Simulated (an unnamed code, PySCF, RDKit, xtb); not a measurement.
# Which structure has the formula BNCl2O?, part 2 of 2

Given the formula BNCl2O and nothing else, which arrangement of the atoms is the most stable in the gas at 298.15 K, and what are its properties?

xtb, the unnamed code and PySCF; isolated molecules. The steps go on from the part before.

## Step 12: The ranking

Energies in kcal/mol from c576at; G adds the thermal terms to the CCSD(T)/def2-SVP + MP2/def2-TZVPP - MP2/def2-SVP energy. The columns left of the relaxed level are at the tight-binding geometries.

| label | SMILES | spin | r2SCAN-D4/def2-SVP | B3LYP/6-31G* | HF/def2-SVP | MP2/def2-SVP | CCSD(T)/def2-SVP + MP2/def2-TZVPP - MP2/def2-SVP | G | share at equilibrium | T1 |
| --- | --- | --- | --- | --- | --- | --- | --- | --- | --- | --- |
| c576at | O=NB(Cl)Cl | triplet | 0.0 | 0.0 | 0.0 | 0.0 | 0.0 | 0.0 | 99.9 % | 0.018 |
| c576a | O=NB(Cl)Cl | singlet | 3.7 | 10.8 | 24.6 | 7.0 | 4.2 | 4.3 | 0.1 % | 0.019 |
| c413at | [N][O][B]([Cl])[Cl] ‡ | triplet | 14.1 | 9.5 | -13.1 | 9.6 | 5.3 | 4.7 | < 0.1 % | 0.018 |

‡ marks the bonded skeleton alone, with all bonds drawn single: no Lewis structure was assigned that passes a check against the bond lengths.

Lowest found: c576at, `O=NB(Cl)Cl`, a triplet of point group Cs. Bond lengths: B1–Cl2 1.756 Å, B1–Cl3 1.752 Å, B1–N4 1.440 Å, N4–O5 1.213 Å. Angles: Cl2–B1–Cl3 122.2°, Cl2–B1–N4 120.6°, Cl3–B1–N4 117.3°, B1–N4–O5 133.4°.

```xyz
5

B    -2.8527    0.1622    1.1588
Cl   -2.1522    1.3587    2.2369
Cl   -2.8620   -1.5474    1.5426
N    -3.4477    0.5611   -0.0899
O    -3.5977    1.6333   -0.6376
```

## Step 13: Density, orbitals and dipole (PBE0/def2-TZVPD)

Input file input.yaml:

```yaml
crystal:
  periodic: [false, false, false]
  atoms:
    - {symbol: B, position_ang: [-2.852713, 0.162178, 1.158753]}
    - {symbol: Cl, position_ang: [-2.152188, 1.358675, 2.236940]}
    - {symbol: Cl, position_ang: [-2.861974, -1.547366, 1.542644]}
    - {symbol: "N", position_ang: [-3.447740, 0.561053, -0.089928]}
    - {symbol: O, position_ang: [-3.597686, 1.633295, -0.637556]}
basis:
  gaussian: {orbitals: def2-TZVPD}
hamiltonian: {xc: pbe0}
magnetization: {spin_polarized: true, initial_magnetization: 2}
output: {forces: true, orbitals: {seedname: orbitals}}
```

Started as:

```bash
$ dft run input.yaml --threads 1 --pin off --max-ram 2610MiB --events-out events.jsonl --progress --plain --runs-dir runs
```

The program printed, cut to the lines that bear on the results:

```text
Warning: RAYON_NUM_THREADS=1 ignored (pool sized by the plan → 1); use --threads N
Functional definition: PBE0
  name "PBE0"
[...]
1144 factors; their error is unknown
[...]
mean field -29248.27598402 eV, -1074.8543172191 hartree, gradient 7.2e-5 eV, S^2 2.008113; 0 other end points of the search recorded, 0 dependent functions left out
[...]
reference -29248.27603788 eV, -1074.8543191984 hartree; 28, 26 occupied and 178, 180 virtual orbitals, 1144 factors
Total energy: -29248.27603788 eV, -1074.8543191984 hartree
Atom 0 at    -2.852713     0.162178     1.158753 Å, force     0.118114    -0.089781     0.250928 eV/Å
Atom 1 at    -2.152188     1.358675     2.236940 Å, force    -0.176843    -0.289634    -0.275669 eV/Å
Atom 2 at    -2.861974    -1.547366     1.542644 Å, force     0.002619     0.413433    -0.090620 eV/Å
Atom 3 at    -3.447740     0.561053    -0.089928 Å, force    -0.129291     1.243714    -0.553832 eV/Å
Atom 4 at    -3.597686     1.633295    -0.637556 Å, force     0.185401    -1.277732     0.669192 eV/Å
Dipole moment:     0.014216    -0.043984     0.038172 e Å
```

Wall time 37 s (1 thread of Intel Xeon at 2.50GHz (Skylake/Cascade Lake), shared host); peak memory 0.6 GiB.

## Step 14: Frequencies after a tight-binding relaxation (GFN2-xTB)

Input file start.xyz:

```xyz
5
c576at
B     -2.852713     0.162178     1.158753
Cl    -2.152188     1.358675     2.236940
Cl    -2.861974    -1.547366     1.542644
N     -3.447740     0.561053    -0.089928
O     -3.597686     1.633295    -0.637556
```

Started as:

```bash
$ xtb start.xyz --gfn 2 --ohess tight --uhf 2
```

The program printed, cut to the lines that bear on the results:

```text
* xtb version 6.7.1
[...]
          :  # basis functions                  32          :
[...]
          :  # electrons                        28          :
[...]
          :  Hamiltonian                  GFN2-xTB          :
[...]
          :  net charge                          0          :
          :  unpaired electrons                  2          :
[...]
   *** convergence criteria satisfied after 16 iterations ***
[...]
   *** GEOMETRY OPTIMIZATION CONVERGED AFTER 10 ITERATIONS ***
[...]
   *** convergence criteria satisfied after 3 iterations ***
[...]
         ::                     SUMMARY                     ::
         :::::::::::::::::::::::::::::::::::::::::::::::::::::
         :: total energy             -17.261833714820 Eh    ::
         :: gradient norm              0.000404375318 Eh/a0 ::
         :: HOMO-LUMO gap              4.166938733569 eV    ::
         ::.................................................::
         :: SCC energy               -17.314989104558 Eh    ::
         :: -> isotropic ES            0.042370038281 Eh    ::
         :: -> anisotropic ES          0.002179233861 Eh    ::
         :: -> anisotropic XC         -0.000578368034 Eh    ::
         :: -> dispersion             -0.003475615095 Eh    ::
         :: repulsion energy           0.053155389738 Eh    ::
         :: add. restraining           0.000000000000 Eh    ::
         :: total charge              -0.000000000000 e     ::
         :::::::::::::::::::::::::::::::::::::::::::::::::::::
[...]
        15        1.0000           -0.3906200             -10.6293 (HOMO)
        16                         -0.2374887              -6.4624 (LUMO)
[...]
     #   Z          covCN         q      C6AA      α(0)
     1   5 B        2.486     0.391    17.756     7.408
     2  17 Cl       0.896    -0.144   103.637    15.574
     3  17 Cl       0.907    -0.146   103.690    15.578
     4   7 N        1.806     0.059    20.861     6.766
     5   8 O        0.923    -0.160    17.403     5.595
[...]
          | TOTAL ENERGY              -17.261833714877 Eh   |
          | TOTAL ENTHALPY            -17.243124614638 Eh   |
          | TOTAL FREE ENERGY         -17.280071181866 Eh   |
          | GRADIENT NORM               0.000405195362 Eh/α |
[...]
```

## Step 15: Electronic excitations (TD-B3LYP/def2-SVPD)

Input file job.py:

```python
from pyscf import gto, dft, tdscf

mol = gto.M(
    atom=[
    ('B', (-2.852713, 0.162178, 1.158753)),
    ('Cl', (-2.152188, 1.358675, 2.236940)),
    ('Cl', (-2.861974, -1.547366, 1.542644)),
    ('N', (-3.447740, 0.561053, -0.089928)),
    ('O', (-3.597686, 1.633295, -0.637556)),
],
    verbose=3,
    basis='def2-svpd',
    max_memory=1860,
    spin=2,
)

ks = dft.UKS(mol)
ks.xc = 'b3lyp'
ks = ks.density_fit(auxbasis='def2-universal-jkfit')
ks.grids.level = 2
ks.max_cycle = 100
ks.kernel()
if not ks.converged:
    ks = ks.newton().run(ks.mo_coeff, ks.mo_occ)

energy = ks.e_tot
print(f'total energy: {energy:.8f} hartree')

td = tdscf.TDA(ks)
td.nstates = 5
td.kernel()
td.analyze()
roots = td.e * 27.211386
osc = td.oscillator_strength()
print('state   eV      nm      f')
for i, (w, f) in enumerate(zip(roots, osc), 1):
    print('%3d %9.4f %8.1f %9.5f' % (i, w, 1239.842 / w, f))
```

Started as:

```bash
$ OMP_NUM_THREADS=1 python job.py
```

The program printed:

```text
WARN: HOMO -0.217458799427372 >= LUMO -0.224566588493263

converged SCF energy = -1074.88308033989  <S^2> = 2.0070638  2S+1 = 3.0047055
total energy: -1074.88308034 hartree
Excitation energies (eV)
[3.90024755 4.44354858 4.48823999 4.56992395 4.84420905]

** Excitation energies and oscillator strengths **
state   eV      nm      f
  1    3.9002    317.9   0.00000
  2    4.4435    279.0   0.00451
  3    4.4882    276.2   0.03271
  4    4.5699    271.3   0.00033
  5    4.8442    255.9   0.00005
```

The roots found:

```csv
excited state,energy (eV),strength
1,3.900,0.0000
2,4.444,0.0045
3,4.488,0.0327
4,4.570,0.0003
5,4.844,0.0001
```

## Step 16: The cation at the same geometry (PBE0/def2-TZVPD)

input.yaml: that of step 13 with these lines changed.

```diff
@@ -9,5 +9,9 @@
 basis:
-  gaussian: {orbitals: def2-TZVPD}
-hamiltonian: {xc: pbe0}
-magnetization: {spin_polarized: true, initial_magnetization: 2}
-output: {forces: true, orbitals: {seedname: orbitals}}
+  gaussian:
+    orbitals: def2-TZVPD
+total_charge: 1
+magnetization:
+  spin_polarized: true
+  initial_magnetization: 1
+hamiltonian:
+  xc: pbe0
```

Started as:

```bash
$ dft run input.yaml --threads 1 --pin off --max-ram 2610MiB --events-out events.jsonl --progress --plain --runs-dir runs
```

The program printed:

```text
Warning: RAYON_NUM_THREADS=1 ignored (pool sized by the plan → 1); use --threads N
[... 2 set-up lines as earlier in the session ...]
  parameter a = 0.25
  parameter kappa = 0.804
  parameter beta = 0.06672455060314922
  exchange = (1 - a)*pbe_x(kappa = kappa, mu = beta*pi^2/3) + a*exact_x
  correlation = pbe_c(beta = beta)
1144 factors; their error is unknown
mean field evaluation 1: about -29234.6365 eV, gradient 2.6e1 eV
mean field evaluation 2: about -29233.1578 eV, gradient 3.1e1 eV
mean field evaluation 4: about -29237.7468 eV, gradient 6.4e0 eV
mean field evaluation 8: about -29237.8995 eV, gradient 1.6e-1 eV
mean field evaluation 16: about -29237.9731 eV, gradient 3.9e-3 eV
mean field evaluation 32: about -29237.9731 eV, gradient 2.6e-5 eV
mean field -29237.97306725 eV, -1074.4756920114 hartree, gradient 2.6e-5 eV, S^2 0.756646; 6 other end points of the search recorded, 0 dependent functions left out
reference -29237.97310942 eV, -1074.4756935611 hartree; 27, 26 occupied and 179, 180 virtual orbitals, 1144 factors
Total energy: -29237.97310942 eV, -1074.4756935611 hartree
```

Run time: 77 s. Hardware: 1 thread of Intel Xeon at 2.50GHz (Skylake/Cascade Lake), shared host; peak memory 0.62 GiB.

Difference from the parent: 10.30 eV. Only this spin of the product was run; a higher spin can lie lower.

## Step 17: The anion at the same geometry (PBE0/def2-TZVPD)

Input file input.yaml:

```yaml
crystal:
  periodic: [false, false, false]
  atoms:
    - {symbol: B, position_ang: [-2.852713, 0.162178, 1.158753]}
    - {symbol: Cl, position_ang: [-2.152188, 1.358675, 2.236940]}
    - {symbol: Cl, position_ang: [-2.861974, -1.547366, 1.542644]}
    - {symbol: N, position_ang: [-3.447740, 0.561053, -0.089928]}
    - {symbol: O, position_ang: [-3.597686, 1.633295, -0.637556]}
basis:
  gaussian: {orbitals: def2-TZVPD}
total_charge: -1
magnetization: {spin_polarized: true, initial_magnetization: 1}
hamiltonian: {xc: {name: PBE0}}
scf: {lower_state_search: "off"}
```

Started as:

```bash
$ dft run input.yaml --threads 1 --pin off --max-ram 2610MiB --events-out events.jsonl --progress --plain --runs-dir runs
```

The program printed, cut to the lines that bear on the results:

```text
Warning: RAYON_NUM_THREADS=1 ignored (pool sized by the plan → 1); use --threads N
[... 2 set-up lines as earlier in the session ...]
[...]
1144 factors; their error is unknown
[...]
mean field -29250.01577839 eV, -1074.9182534829 hartree, gradient 2.3e-6 eV, S^2 0.765387; 0 other end points of the search recorded, 0 dependent functions left out
reference -29250.01582346 eV, -1074.9182551393 hartree; 28, 27 occupied and 178, 179 virtual orbitals, 1144 factors
Total energy: -29250.01582346 eV, -1074.9182551393 hartree
Checks for a lower state left out: stability, starts, cluster_reference, orbital_swaps, neighbouring_geometries, increment
```

Wall time 41 s (1 thread of Intel Xeon at 2.50GHz (Skylake/Cascade Lake), shared host); peak memory 0.6 GiB.

Parent less the species with the added electron: 1.74 eV.

## Step 18: The singlet at the same geometry (PBE0/def2-TZVPD)

Input file input.yaml:

```yaml
crystal:
  periodic: [false, false, false]
  atoms:
    - symbol: B
      position_ang: [-2.852713, 0.162178, 1.158753]
    - symbol: Cl
      position_ang: [-2.152188, 1.358675, 2.236940]
    - symbol: Cl
      position_ang: [-2.861974, -1.547366, 1.542644]
    - symbol: "N"
      position_ang: [-3.447740, 0.561053, -0.089928]
    - symbol: O
      position_ang: [-3.597686, 1.633295, -0.637556]
basis:
  gaussian: {orbitals: def2-TZVPD}
hamiltonian: {xc: pbe0}
```

Started as:

```bash
$ dft run input.yaml --threads 1 --pin off --max-ram 2610MiB --events-out events.jsonl --progress --plain --runs-dir runs
```

The program printed, cut to the lines that bear on the results:

```text
Warning: RAYON_NUM_THREADS=1 ignored (pool sized by the plan → 1); use --threads N
[... 7 set-up lines as earlier in the session ...]
1144 factors; their error is unknown
mean field evaluation 1: about -29245.3207 eV, gradient 2.8e1 eV
mean field evaluation 2: about -29245.0987 eV, gradient 3.0e1 eV
mean field evaluation 4: about -29246.9460 eV, gradient 1.8e0 eV
mean field evaluation 8: about -29247.0212 eV, gradient 2.9e-1 eV
mean field evaluation 16: about -29247.0213 eV, gradient 7.6e-3 eV
mean field evaluation 32: about -29247.0219 eV, gradient 3.4e-3 eV
mean field evaluation 64: about -29247.0176 eV, gradient 1.9e-1 eV
mean field -29247.02186476 eV, -1074.8082291865 hartree, gradient 9.9e-6 eV, S^2 0.000000; 2 other end points of the search recorded, 0 dependent functions left out
reference -29247.02191777 eV, -1074.8082311347 hartree; 27, 27 occupied and 179, 179 virtual orbitals, 1144 factors
Total energy: -29247.02191777 eV, -1074.8082311347 hartree
```

Wall time 96 s (1 thread of Intel Xeon at 2.50GHz (Skylake/Cascade Lake), shared host); peak memory 0.65 GiB.

It lies 1.25 eV above the triplet.

## Step 19: Stability of the SCF solution (PBE0/def2-SVP)

Input file calc.py:

```python
from pyscf import gto, dft

mol = gto.M(
    atom='''
B       -2.852713       0.162178       1.158753
Cl      -2.152188       1.358675       2.236940
Cl      -2.861974      -1.547366       1.542644
N       -3.447740       0.561053      -0.089928
O       -3.597686       1.633295      -0.637556
''',
    charge=0,
    max_memory=1860,
    basis='def2-svp',
    verbose=3,
    spin=2,
)

myscf = dft.UKS(mol)
myscf.xc = 'pbe0'
myscf = myscf.density_fit(auxbasis='def2-universal-jkfit')
myscf.grids.level = 3
myscf.max_cycle = 100
myscf.kernel()
if not myscf.converged:
    myscf = myscf.newton().run(myscf.mo_coeff, myscf.mo_occ)

energy = myscf.e_tot
print(f'total energy: {energy:.8f} hartree')
mo_i, mo_e, stable_i, stable_e = myscf.stability(internal=True, external=True, return_status=True)
print('stable: internal', stable_i, 'external', stable_e)
```

Started as:

```bash
$ OMP_NUM_THREADS=1 python calc.py
```

The program printed:

```text
WARN: HOMO -0.213076819007216 >= LUMO -0.219571196470312

converged SCF energy = -1074.36306314335  <S^2> = 2.00605  2S+1 = 3.0040306
total energy: -1074.36306314 hartree
<class 'pyscf.df.df_jk.DFUKS'> wavefunction is stable in the internal stability analysis
<class 'pyscf.df.df_jk.DFUKS'> wavefunction is stable in the real -> complex stability analysis
<class 'pyscf.df.df_jk.DFUKS'> wavefunction has an UHF/UKS -> GHF/GKS instability
stable: internal True external False
```

The stability test raises a flag; for an open shell a flag towards a general spinor solution can be the free rotation of the spin.

## Step 20: What came out

What follows sums up all 2 parts.

| quantity | value |
| --- | --- |
| lowest structure found | O=NB(Cl)Cl, triplet, Cs |
| next finalist | O=NB(Cl)Cl, singlet, 4.3 kcal/mol higher in G |
| share at equilibrium, among the finalists | 99.9 % |
| funnel | 4 starts, 4 minima at GFN2-xTB, 7 screening runs, 4 relaxed, 3 ranked |
| harmonic wavenumbers, lowest and highest (B3LYP/6-31G*) | 173 and 1746 cm⁻¹ |
| rotational constants, same geometry | 0.12, 0.08416, 0.04946 cm⁻¹ |
| dipole moment (PBE0/def2-TZVPD) | 0.29 D |
| HOMO energy (highest over α and β) (PBE0/def2-TZVPD) | -7.90 eV |
| LUMO energy (lowest over α and β) (PBE0/def2-TZVPD) | -3.78 eV |
| lowest excitation (TD-B3LYP/def2-SVPD) | 3.90 eV (f = 0.000) |
| strongest of the states computed, same level | 4.49 eV (f = 0.033) |
| vertical ionisation energy (to the doublet cation) | 10.30 eV |
| vertical electron affinity | 1.74 eV |
| vertical singlet less triplet | +1.25 eV |

What this shows: `O=NB(Cl)Cl` comes out lowest. The margin of 4.3 kcal/mol over the next finalist is beyond the usual error of the last level; it says nothing of structures that weren't ranked. r2SCAN-D4/def2-SVP, B3LYP/6-31G* and MP2/def2-SVP already put its bonding pattern lowest among the structures in one piece; HF/def2-SVP favours the triplet [N][O][B]([Cl])[Cl] ‡. The closed-shell singlet of the same pattern is poorly described by one determinant, so the gap to it is too large. The stability test raises a flag; for an open shell a flag towards a general spinor solution can be the free rotation of the spin. Lowest found is not proven lowest: the search is finite, and each finalist counts with one conformer.

‡ marks the bonded skeleton alone, with all bonds drawn single: no Lewis structure was assigned that passes a check against the bond lengths.
